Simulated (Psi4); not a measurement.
**TPSSh/def2-SVP run of TiF4 (SMILES [F][Ti]([F])([F])[F])**

What is the vertical ionisation energy of TiF4 at TPSSh/def2-SVP? 

Program for the calculation: Psi4 1.11.

2 further runs of the same task are left out: 1 that didn't finish, 1 set aside as unsound or not needed.

## Step 1: The system as given

TiF4: 5 atoms, total charge 0, spin state singlet. As SMILES, `[F][Ti]([F])([F])[F]`. The shape is that of a PBE0-D4/def2-TZVP optimisation.

Bond lengths: F1–Ti2 1.740 Å, Ti2–F3 1.740 Å, Ti2–F4 1.740 Å, Ti2–F5 1.740 Å. Angles: F1–Ti2–F3 109.5°, F1–Ti2–F4 109.5°, F1–Ti2–F5 109.5°, F3–Ti2–F4 109.5°, F3–Ti2–F5 109.5°, F4–Ti2–F5 109.5°.

## Step 2: The energy at TPSSh/def2-SVP

f4ti.json

```json
{
  "schema_name": "qcschema_input",
  "schema_version": 1,
  "molecule": {
    "schema_name": "qcschema_molecule",
    "schema_version": 2,
    "symbols": ["F", "Ti", "F", "F", "F"],
    "geometry": [0.33079656, -1.42993686, 2.94137761, -1.89e-05, 7.559e-05, 3.779e-05, -2.36240332, 2.28097502, 0.15027102, -0.80816027, -2.26908864, -2.23683102, 2.83976704, 1.41801269, -0.85485541],
    "molecular_charge": 0,
    "molecular_multiplicity": 1,
    "fix_symmetry": "c1",
    "fix_com": true,
    "fix_orientation": true
  },
  "driver": "energy",
  "model": {
    "method": "tpssh",
    "basis": "def2-SVP"
  },
  "keywords": {
    "puream": true,
    "e_convergence": 1e-09,
    "d_convergence": 1e-08,
    "scf_type": "pk",
    "dft_radial_points": 99,
    "dft_spherical_points": 590,
    "scf_properties": ["LOWDIN_CHARGES", "DIPOLE", "QUADRUPOLE"]
  }
}
```

The run is started by

```
psi4 --qcschema f4ti.json -n 1 --memory 2200MB
```

stdout:

```text
[...]
  Running in c1 symmetry.
[...]
  Nuclear repulsion =  331.469148622665500
[...]
  Multiplicity = 1
[...]
  Nalpha       = 29
  Nbeta        = 29
[...]
    Number of basis functions: 87
[...]
   @RKS iter   1: -1248.33984248342176   -8.06337e-01   1.15395e-02 DIIS/ADIIS
[...]
   @RKS iter  14: -1248.71799767000743   -6.36646e-12   3.10522e-09 DIIS
[...]
    Orbital Energies [Eh]
    ---------------------
    Doubly Occupied:
       1A   -178.805891     2A    -24.629222     3A    -24.629189
       4A    -24.629187     5A    -24.629185     6A    -19.922131
       7A    -16.619631     8A    -16.619631     9A    -16.619631
      10A     -2.455786    11A     -1.581828    12A     -1.581826
      13A     -1.581825    14A     -1.134312    15A     -1.119032
      16A     -1.119028    17A     -1.119025    18A     -0.468535
      19A     -0.468533    20A     -0.468527    21A     -0.456237
      22A     -0.456229    23A     -0.444220    24A     -0.423157
      25A     -0.423155    26A     -0.423154    27A     -0.407954
      28A     -0.407952    29A     -0.407951
[...]
  @RKS Final Energy: -1248.71799767000743
   => Energetics <=
    Nuclear Repulsion Energy =            331.4691486226655002
    One-Electron Energy =               -2380.6214419404454929
    Two-Electron Energy =                 876.2708774452705711
    DFT Exchange-Correlation Energy =     -75.8365817974981411
    Empirical Dispersion Energy =           0.0000000000000000
    VV10 Nonlocal Energy =                  0.0000000000000000
    Total Energy =                      -1248.7179976700074349
[...]
 Multipole Moments:
 ------------------------------------------------------------------------------------
     Multipole            Electronic (a.u.)      Nuclear  (a.u.)        Total (a.u.)
 ------------------------------------------------------------------------------------
 L = 1.  Multiply by 2.5417464519 to convert [e a0] to [Debye]
 Dipole X            :          0.0004148           -0.0004157           -0.0000009
 Dipole Y            :         -0.0012039            0.0013229            0.0001190
 Dipole Z            :         -0.0004327            0.0004912            0.0000584
 Magnitude           :                                                    0.0001326
 L = 2.  Multiply by 1.3450342976 to convert [e a0^2] to [Debye ang]
 Quadrupole XX       :       -157.2492802          129.6699811          -27.5792992
 Quadrupole XY       :          0.0093044           -0.0088935            0.0004109
[...]
```

The result, in JSON:

```text
{
 "driver": "energy",
 "model": {
  "method": "tpssh",
  "basis": "def2-SVP"
 },
 "success": true,
 "return_result": -1248.7179976700074,
 "properties": {
  "calcinfo_nbasis": 87,
  "calcinfo_nmo": 87,
  "calcinfo_nalpha": 29,
  "calcinfo_nbeta": 29,
  "calcinfo_natom": 5,
  "nuclear_repulsion_energy": 331.4691486226655,
  "return_energy": -1248.7179976700074,
  "scf_one_electron_energy": -2380.6214419404455,
  "scf_two_electron_energy": 876.2708774452706,
  "scf_xc_energy": -75.83658179749814,
  "scf_dipole_moment": [-9.157724977088e-07, 0.00011899519269296249, 5.844396480583769e-05],
  "scf_total_energy": -1248.7179976700074,
  "scf_iterations": 14
 }
}
```

Run time: 30 s. Hardware: 1 thread of AMD EPYC 7B13 (Zen 3), shared host; peak memory 0.94 GiB.

## Step 3: The doublet cation

job.dat

```
memory 2200 MB

molecule geom {
  1 2
  F      0.175050    -0.756690     1.556510
  Ti    -0.000010     0.000040     0.000020
  F     -1.250130     1.207040     0.079520
  F     -0.427660    -1.200750    -1.183680
  F      1.502740     0.750380    -0.452370
  units angstrom
  symmetry c1
  no_reorient
  no_com
}

set {
  basis                def2-SVP
  reference            uks
  puream               true
  e_convergence        1e-09
  d_convergence        1e-08
  scf_type             pk
  dft_radial_points    99
  dft_spherical_points 590
  maxiter              100
}

result, w = energy('tpssh', return_wfn=True)
oeprop(w, 'WIBERG_LOWDIN_INDICES', 'QUADRUPOLE', 'DIPOLE', title='TPSSH')
print_variables()
```

The run is started by

```
psi4 job.dat job.out -n 1
```

job.out:

```text
[...]
  Running in c1 symmetry.
[...]
  Nuclear repulsion =  331.469148447918315
[...]
  Multiplicity = 2
[...]
  Nalpha       = 29
  Nbeta        = 28
[...]
    Number of basis functions: 87
[...]
   @UKS iter   1: -1247.86600954530877   -3.32548e-01   9.65681e-03 DIIS/ADIIS
[...]
   @UKS iter  39: -1248.19166882226818   -4.77485e-12   8.65818e-09 DIIS
[...]
   @S^2 Observed:                7.644911970E-01
[...]
    Orbital Energies [Eh]
    ---------------------
    Alpha Occupied:
       1A   -179.095487     2A    -24.941741     3A    -24.941707
       4A    -24.941704     5A    -24.941703     6A    -20.210211
       7A    -16.908073     8A    -16.907792     9A    -16.907791
      10A     -2.741721    11A     -1.868514    12A     -1.867743
      13A     -1.867740    14A     -1.436855    15A     -1.421328
      16A     -1.421305    17A     -1.421301    18A     -0.763935
      19A     -0.761873    20A     -0.761868    21A     -0.756204
      22A     -0.742188    23A     -0.731589    24A     -0.726465
      25A     -0.726463    26A     -0.723933    27A     -0.710056
      28A     -0.700168    29A     -0.700167
    Alpha Virtual:
[...]
  @UKS Final Energy: -1248.19166882226818
   => Energetics <=
    Nuclear Repulsion Energy =            331.4691484479183146
    One-Electron Energy =               -2363.7148465452355595
    Two-Electron Energy =                 859.4508667097239822
    DFT Exchange-Correlation Energy =     -75.3968374346749215
    Empirical Dispersion Energy =           0.0000000000000000
    VV10 Nonlocal Energy =                  0.0000000000000000
    Total Energy =                      -1248.1916688222681842
[...]
 Multipole Moments:
 ------------------------------------------------------------------------------------
     Multipole            Electronic (a.u.)      Nuclear  (a.u.)        Total (a.u.)
 ------------------------------------------------------------------------------------
 L = 1.  Multiply by 2.5417464519 to convert [e a0] to [Debye]
 Dipole X            :          0.0004043           -0.0004157           -0.0000114
 Dipole Y            :         -0.0011831            0.0013228            0.0001398
 Dipole Z            :         -0.0004229            0.0004913            0.0000685
 Magnitude           :                                                    0.0001560
 L = 2.  Multiply by 1.3450342976 to convert [e a0^2] to [Debye ang]
 Quadrupole XX       :       -152.5849809          129.6699811          -22.9149998
 Quadrupole XY       :          0.0097866           -0.0088935            0.0008931
[...]
```

Wall time 2.4 min (1 thread of AMD EPYC 7B13 (Zen 3), shared host); peak memory 0.95 GiB.

## Step 4: Summary of results

At TPSSh/def2-SVP:

| quantity | value |
| --- | --- |
| singlet TiF4: total energy | -1248.71800 Eh |
| singlet TiF4: dipole moment | 0.00 D |
| singlet TiF4: HOMO energy | -11.10 eV |
| singlet TiF4: LUMO energy | -3.57 eV |
| singlet TiF4: HOMO–LUMO gap | 7.53 eV |
| doublet cation: total energy | -1248.19167 Eh |
| doublet cation: HOMO energy (highest over α and β) | -18.36 eV |
| doublet cation: LUMO energy (lowest over α and β) | -17.54 eV |
| doublet cation: ⟨S²⟩ | 0.764 |
| vertical ionisation energy (to the doublet cation) | 14.322 eV |

What this shows: Removing an electron at fixed nuclei costs 14.32 eV (330 kcal/mol). −ε(HOMO) before ionisation, 11.10 eV, is 3.22 eV below this ionisation energy.
